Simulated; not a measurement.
# Al2F3H3O: two geometries relaxed, part 3 of 3

Aim: relax the geometries before and after the reaction (redistribution), and see whether they are two minima and how far apart in energy. Meant to form: Al1–O6, Al5–F2; to break: Al1–F2, Al5–O6. The start is a guess near the saddle point, from which both ends are pulled out.

RKS PBE0/cc-pVDZ. Earlier steps stand in the parts before.

## Step 5: Relaxing end B

It starts where the restrained run ended.

File input.yaml:

```yaml
crystal:
  periodic: [false, false, false]
  atoms:
    - { symbol: Al, position_ang: [-1.814392, 0.217569, -0.293848] }
    - { symbol: F, position_ang: [0.772536, -1.308835, -0.903569] }
    - { symbol: F, position_ang: [-2.317295, 0.828233, -1.771878] }
    - { symbol: F, position_ang: [-2.558199, -1.101949, 0.415259] }
    - { symbol: Al, position_ang: [1.944738, -0.700934, 0.249771] }
    - { symbol: O, position_ang: [-0.589016, 1.129785, 0.685186] }
    - { symbol: H, position_ang: [2.858229, 0.479115, -0.270349] }
    - { symbol: H, position_ang: [2.026425, -1.510426, 1.605583] }
    - { symbol: H, position_ang: [-0.323026, 1.967444, 0.283845] }
basis:
  gaussian: { orbitals: cc-pVDZ }
hamiltonian:
  xc: pbe0
relax:
  f_tol: 0.03
  max_steps: 50
```

Started as:

```bash
> dft run input.yaml --threads 2 --pin off --max-ram 3072MiB --backend cpu --events-out ev --progress --plain --runs-dir out
```

Output:

```text
Warning: RAYON_NUM_THREADS=2 ignored (pool sized by the plan → 2); use --threads N
The last accepted step is kept in <dir> (removed where the run ends without a failure and the disk answers)
Engine: dft, x86_64-unknown-linux-gnu
Functional definition: PBE0
  parameter a = 0.25
  parameter kappa = 0.804
  parameter beta = 0.06672455060314922
  exchange = (1 - a)*pbe_x(kappa = kappa, mu = beta*pi^2/3) + a*exact_x
  correlation = pbe_c(beta = beta)
1113 factors; integrals over basis functions are off by at most 3.0e-4 eV
mean field evaluation 1: about -23422.5016 eV, gradient 7.2e1 eV
mean field evaluation 2: about -23407.5661 eV, gradient 1.2e2 eV
mean field evaluation 4: about -23430.9320 eV, gradient 5.7e0 eV
mean field evaluation 8: about -23431.0267 eV, gradient 2.2e-1 eV
mean field evaluation 16: about -23431.0268 eV, gradient 9.3e-6 eV
mean field -23431.02680839 eV, -861.0743530878 hartree, gradient 9.3e-6 eV, S^2 0.000000; 0 other end points of the search recorded, 0 dependent functions left out
the calculation of the forces begins
reference -23431.02685269 eV, -861.0743547158 hartree; 32, 32 occupied and 75, 75 virtual orbitals, 1113 factors
relax step   1: F+E_penalty+E_count = -23431.02680839 eV  Δ(F+E_penalty+E_count) = +0.000e0 eV  max|allowed force component| = 1.510e0 eV/Å  Δτ_max = 0.0000 Å  (26 SCF iters, accepted)
these checks for a lower state are left out or cut short: starts, cluster_reference, orbital_swaps, neighbouring_geometries, increment
1113 factors; integrals over basis functions are off by at most 3.0e-4 eV
mean field -23431.38692112 eV, -861.0875869867 hartree, gradient 5.8e-6 eV, S^2 0.000000; 0 other end points of the search recorded, 0 dependent functions left out
the calculation of the forces begins
reference -23431.38696488 eV, -861.0875885948 hartree; 32, 32 occupied and 75, 75 virtual orbitals, 1113 factors
relax step   2: F+E_penalty+E_count = -23431.38692112 eV  Δ(F+E_penalty+E_count) = -3.601e-1 eV  max|allowed force component| = 8.254e-1 eV/Å  Δτ_max = 0.1957 Å  (29 SCF iters, accepted)
these checks for a lower state are left out or cut short: starts, cluster_reference, orbital_swaps, neighbouring_geometries, increment
1113 factors; integrals over basis functions are off by at most 2.9e-4 eV
mean field -23431.89695012 eV, -861.1063302069 hartree, gradient 6.5e-6 eV, S^2 0.000000; 0 other end points of the search recorded, 0 dependent functions left out
the calculation of the forces begins
reference -23431.89699294 eV, -861.1063317803 hartree; 32, 32 occupied and 75, 75 virtual orbitals, 1113 factors
relax step   3: F+E_penalty+E_count = -23431.89695012 eV  Δ(F+E_penalty+E_count) = -5.100e-1 eV  max|allowed force component| = 1.106e0 eV/Å  Δτ_max = 0.1950 Å  (29 SCF iters, accepted)
these checks for a lower state are left out or cut short: starts, cluster_reference, orbital_swaps, neighbouring_geometries, increment
1113 factors; integrals over basis functions are off by at most 2.6e-4 eV
mean field evaluation 32: about -23432.4324 eV, gradient 2.0e-1 eV
mean field -23432.47841244 eV, -861.1276985529 hartree, gradient 2.0e-5 eV, S^2 0.000000; 0 other end points of the search recorded, 0 dependent functions left out
the calculation of the forces begins
reference -23432.47845481 eV, -861.1277001098 hartree; 32, 32 occupied and 75, 75 virtual orbitals, 1113 factors
relax step   4: F+E_penalty+E_count = -23432.47841244 eV  Δ(F+E_penalty+E_count) = -5.815e-1 eV  max|allowed force component| = 1.590e0 eV/Å  Δτ_max = 0.1946 Å  (29 SCF iters, accepted)
these checks for a lower state are left out or cut short: starts, cluster_reference, orbital_swaps, neighbouring_geometries, increment
1113 factors; integrals over basis functions are off by at most 2.3e-4 eV
mean field -23432.86097076 eV, -861.1417573117 hartree, gradient 1.4e-5 eV, S^2 0.000000; 0 other end points of the search recorded, 0 dependent functions left out
the calculation of the forces begins
reference -23432.86101264 eV, -861.1417588508 hartree; 32, 32 occupied and 75, 75 virtual orbitals, 1113 factors
relax step   5: F+E_penalty+E_count = -23432.86097076 eV  Δ(F+E_penalty+E_count) = -3.826e-1 eV  max|allowed force component| = 1.372e0 eV/Å  Δτ_max = 0.1718 Å  (29 SCF iters, accepted)
these checks for a lower state are left out or cut short: starts, cluster_reference, orbital_swaps, neighbouring_geometries, increment
1113 factors; integrals over basis functions are off by at most 2.9e-4 eV
mean field -23432.94271104 eV, -861.1447612115 hartree, gradient 1.5e-5 eV, S^2 0.000000; 0 other end points of the search recorded, 0 dependent functions left out
the calculation of the forces begins
reference -23432.94275257 eV, -861.1447627378 hartree; 32, 32 occupied and 75, 75 virtual orbitals, 1113 factors
relax step   6: F+E_penalty+E_count = -23432.94271104 eV  Δ(F+E_penalty+E_count) = -8.174e-2 eV  max|allowed force component| = 2.545e0 eV/Å  Δτ_max = 0.1947 Å  (28 SCF iters, accepted)
these checks for a lower state are left out or cut short: starts, cluster_reference, orbital_swaps, neighbouring_geometries, increment
1113 factors; integrals over basis functions are off by at most 2.2e-4 eV
mean field -23433.24010947 eV, -861.1556904025 hartree, gradient 2.6e-5 eV, S^2 0.000000; 0 other end points of the search recorded, 0 dependent functions left out
the calculation of the forces begins
reference -23433.24015156 eV, -861.1556919493 hartree; 32, 32 occupied and 75, 75 virtual orbitals, 1113 factors
relax step   7: F+E_penalty+E_count = -23433.24010947 eV  Δ(F+E_penalty+E_count) = -2.974e-1 eV  max|allowed force component| = 2.277e-1 eV/Å  Δτ_max = 0.1261 Å  (28 SCF iters, accepted)
these checks for a lower state are left out or cut short: starts, cluster_reference, orbital_swaps, neighbouring_geometries, increment
1113 factors; integrals over basis functions are off by at most 2.0e-4 eV
mean field evaluation 64: about -23433.2560 eV, gradient 1.2e-5 eV
mean field -23433.25595014 eV, -861.1562725362 hartree, gradient 1.2e-5 eV, S^2 0.000000; 0 other end points of the search recorded, 0 dependent functions left out
the calculation of the forces begins
reference -23433.25599207 eV, -861.1562740773 hartree; 32, 32 occupied and 75, 75 virtual orbitals, 1113 factors
relax step   8: F+E_penalty+E_count = -23433.25595014 eV  Δ(F+E_penalty+E_count) = -1.584e-2 eV  max|allowed force component| = 2.440e-1 eV/Å  Δτ_max = 0.0956 Å  (29 SCF iters, accepted)
these checks for a lower state are left out or cut short: starts, cluster_reference, orbital_swaps, neighbouring_geometries, increment
1113 factors; integrals over basis functions are off by at most 1.9e-4 eV
mean field -23433.26844017 eV, -861.1567315362 hartree, gradient 1.0e-5 eV, S^2 0.000000; 0 other end points of the search recorded, 0 dependent functions left out
the calculation of the forces begins
reference -23433.26848214 eV, -861.1567330788 hartree; 32, 32 occupied and 75, 75 virtual orbitals, 1113 factors
relax step   9: F+E_penalty+E_count = -23433.26844017 eV  Δ(F+E_penalty+E_count) = -1.249e-2 eV  max|allowed force component| = 1.261e-1 eV/Å  Δτ_max = 0.0548 Å  (30 SCF iters, accepted)
these checks for a lower state are left out or cut short: starts, cluster_reference, orbital_swaps, neighbouring_geometries, increment
1113 factors; integrals over basis functions are off by at most 1.9e-4 eV
mean field -23433.26514410 eV, -861.1566104080 hartree, gradient 2.0e-5 eV, S^2 0.000000; 0 other end points of the search recorded, 0 dependent functions left out
the calculation of the forces begins
reference -23433.26518596 eV, -861.1566119462 hartree; 32, 32 occupied and 75, 75 virtual orbitals, 1113 factors
relax step  10: F+E_penalty+E_count = -23433.26514410 eV  Δ(F+E_penalty+E_count) = +3.296e-3 eV  max|allowed force component| = 1.093e0 eV/Å  Δτ_max = 0.1896 Å  (27 SCF iters, rejected (line search))
these checks for a lower state are left out or cut short: starts, cluster_reference, orbital_swaps, neighbouring_geometries, increment
1113 factors; integrals over basis functions are off by at most 1.9e-4 eV
mean field -23433.27763746 eV, -861.1570695305 hartree, gradient 1.3e-5 eV, S^2 0.000000; 0 other end points of the search recorded, 0 dependent functions left out
the calculation of the forces begins
reference -23433.27767940 eV, -861.1570710718 hartree; 32, 32 occupied and 75, 75 virtual orbitals, 1113 factors
relax step  11: F+E_penalty+E_count = -23433.27763746 eV  Δ(F+E_penalty+E_count) = -9.197e-3 eV  max|allowed force component| = 5.604e-2 eV/Å  Δτ_max = 0.0925 Å  (29 SCF iters, accepted)
these checks for a lower state are left out or cut short: starts, cluster_reference, orbital_swaps, neighbouring_geometries, increment
1113 factors; integrals over basis functions are off by at most 1.9e-4 eV
mean field -23433.28175206 eV, -861.1572207395 hartree, gradient 1.2e-5 eV, S^2 0.000000; 0 other end points of the search recorded, 0 dependent functions left out
the calculation of the forces begins
reference -23433.28179403 eV, -861.1572222816 hartree; 32, 32 occupied and 75, 75 virtual orbitals, 1113 factors
relax step  12: F+E_penalty+E_count = -23433.28175206 eV  Δ(F+E_penalty+E_count) = -4.115e-3 eV  max|allowed force component| = 1.548e-1 eV/Å  Δτ_max = 0.1000 Å  (29 SCF iters, accepted)
these checks for a lower state are left out or cut short: starts, cluster_reference, orbital_swaps, neighbouring_geometries, increment
1113 factors; integrals over basis functions are off by at most 2.0e-4 eV
mean field evaluation 96: about -23433.2833 eV, gradient 2.8e-1 eV
mean field -23433.28342785 eV, -861.1572823235 hartree, gradient 1.1e-5 eV, S^2 0.000000; 0 other end points of the search recorded, 0 dependent functions left out
the calculation of the forces begins
reference -23433.28346977 eV, -861.1572838641 hartree; 32, 32 occupied and 75, 75 virtual orbitals, 1113 factors
relax step  13: F+E_penalty+E_count = -23433.28342785 eV  Δ(F+E_penalty+E_count) = -1.676e-3 eV  max|allowed force component| = 8.185e-2 eV/Å  Δτ_max = 0.0822 Å  (29 SCF iters, accepted)
these checks for a lower state are left out or cut short: starts, cluster_reference, orbital_swaps, neighbouring_geometries, increment
1113 factors; integrals over basis functions are off by at most 2.0e-4 eV
mean field -23433.28446426 eV, -861.1573204110 hartree, gradient 1.0e-5 eV, S^2 0.000000; 0 other end points of the search recorded, 0 dependent functions left out
the calculation of the forces begins
reference -23433.28450621 eV, -861.1573219524 hartree; 32, 32 occupied and 75, 75 virtual orbitals, 1113 factors
relax step  14: F+E_penalty+E_count = -23433.28446426 eV  Δ(F+E_penalty+E_count) = -1.036e-3 eV  max|allowed force component| = 5.081e-2 eV/Å  Δτ_max = 0.0448 Å  (30 SCF iters, accepted)
these checks for a lower state are left out or cut short: starts, cluster_reference, orbital_swaps, neighbouring_geometries, increment
1113 factors; integrals over basis functions are off by at most 2.1e-4 eV
mean field -23433.28482694 eV, -861.1573337391 hartree, gradient 1.0e-5 eV, S^2 0.000000; 0 other end points of the search recorded, 0 dependent functions left out
the calculation of the forces begins
reference -23433.28486891 eV, -861.1573352816 hartree; 32, 32 occupied and 75, 75 virtual orbitals, 1113 factors
relax step  15: F+E_penalty+E_count = -23433.28482694 eV  Δ(F+E_penalty+E_count) = -3.627e-4 eV  max|allowed force component| = 2.085e-2 eV/Å  Δτ_max = 0.0211 Å  (30 SCF iters, accepted)
1113 factors; integrals over basis functions are off by at most 2.1e-4 eV
mean field evaluation 128: about -23433.2848 eV, gradient 1.5e-3 eV
mean field -23433.28482694 eV, -861.1573337391 hartree, gradient 1.0e-5 eV, S^2 0.000000; 1 other end points of the search recorded, 0 dependent functions left out
the calculation of the forces begins
reference -23433.28486891 eV, -861.1573352816 hartree; 32, 32 occupied and 75, 75 virtual orbitals, 1113 factors
Total energy: -23433.28486891 eV, -861.1573352816 hartree
Atom 0 at    -1.313213    -0.142047    -0.465023 Å, force     0.001707    -0.012283    -0.006149 eV/Å
Atom 1 at     0.159530    -1.181565    -0.741064 Å, force    -0.002806     0.004635     0.001427 eV/Å
Atom 2 at    -1.741896     0.726534    -1.838943 Å, force    -0.004143     0.000313    -0.001712 eV/Å
Atom 3 at    -2.486982    -0.978906     0.397445 Å, force    -0.003351     0.001746    -0.000489 eV/Å
Atom 4 at     1.451140    -0.255328     0.288493 Å, force     0.007229    -0.020847    -0.012831 eV/Å
Atom 5 at    -0.122168     0.778662     0.592950 Å, force     0.001084     0.009224     0.005047 eV/Å
Atom 6 at     2.443720     0.512400    -0.677288 Å, force    -0.001630     0.004508     0.006635 eV/Å
Atom 7 at     1.809963    -1.147423     1.543940 Å, force     0.000221     0.007473     0.002687 eV/Å
Atom 8 at    -0.200093     1.687674     0.899489 Å, force     0.001688     0.005230     0.005386 eV/Å
Dipole moment:     0.397935     0.454592     0.347699 e Å
```

Run time: 59 s. Hardware: 2 threads of Intel Xeon Platinum 8259CL at 2.50GHz (Skylake/Cascade Lake), shared host; peak memory 0.27 GiB.

Relaxation path:

```csv
step,energy from step 1 (eV),largest force component (eV/Å)
1,0.0000,1.5100
2,-0.3601,0.8254
3,-0.8701,1.1058
4,-1.4516,1.5895
5,-1.8342,1.3716
6,-1.9159,2.5451
7,-2.2133,0.2277
8,-2.2291,0.2440
9,-2.2416,0.1261
10x,-2.2383,1.0930
11,-2.2508,0.0560
12,-2.2549,0.1548
13,-2.2566,0.0819
14,-2.2577,0.0508
15,-2.2580,0.0208
```

Step 1 is the start. 1 step was tried and not accepted (marked x).

After: Bond lengths: Al1–F2 1.824 Å, Al1–F3 1.681 Å, Al1–F4 1.680 Å, F2–Al5 1.894 Å, Al1–O6 1.840 Å, Al5–O6 1.907 Å, Al5–H7 1.583 Å, Al5–H8 1.581 Å, O6–H9 0.962 Å. Angles (14 of 16 angles, heavy atoms first): Al1–F2–Al5 100.9°, F2–Al1–F3 112.1°, F2–Al1–F4 111.0°, F2–Al1–O6 81.3°, F3–Al1–F4 119.9°, F3–Al1–O6 112.1°, F4–Al1–O6 114.0°, F2–Al5–O6 77.8°, Al1–O6–Al5 99.8°, F2–Al5–H7 109.5°, F2–Al5–H8 108.1°, O6–Al5–H7 110.6°, O6–Al5–H8 111.5°, Al1–O6–H9 127.1°.

Pairs that crossed the distance rule for bonds on the way: came closer Al1–F2, Al1–Al5, Al5–O6.

## Step 6: Results

What follows sums up all 3 parts.

| quantity | value |
| --- | --- |
| end A | 12 moves, 2.336 eV lower |
| end B | 13 moves, 2.258 eV lower |
| largest difference between the ends | 0.01 Å |
| end B relative to end A | +0.000 eV |

In words: Both starts fell into the same minimum (no atom differs by more than 0.01 Å), so from this start no second minimum was found and no band was run; another arrangement could still be one.
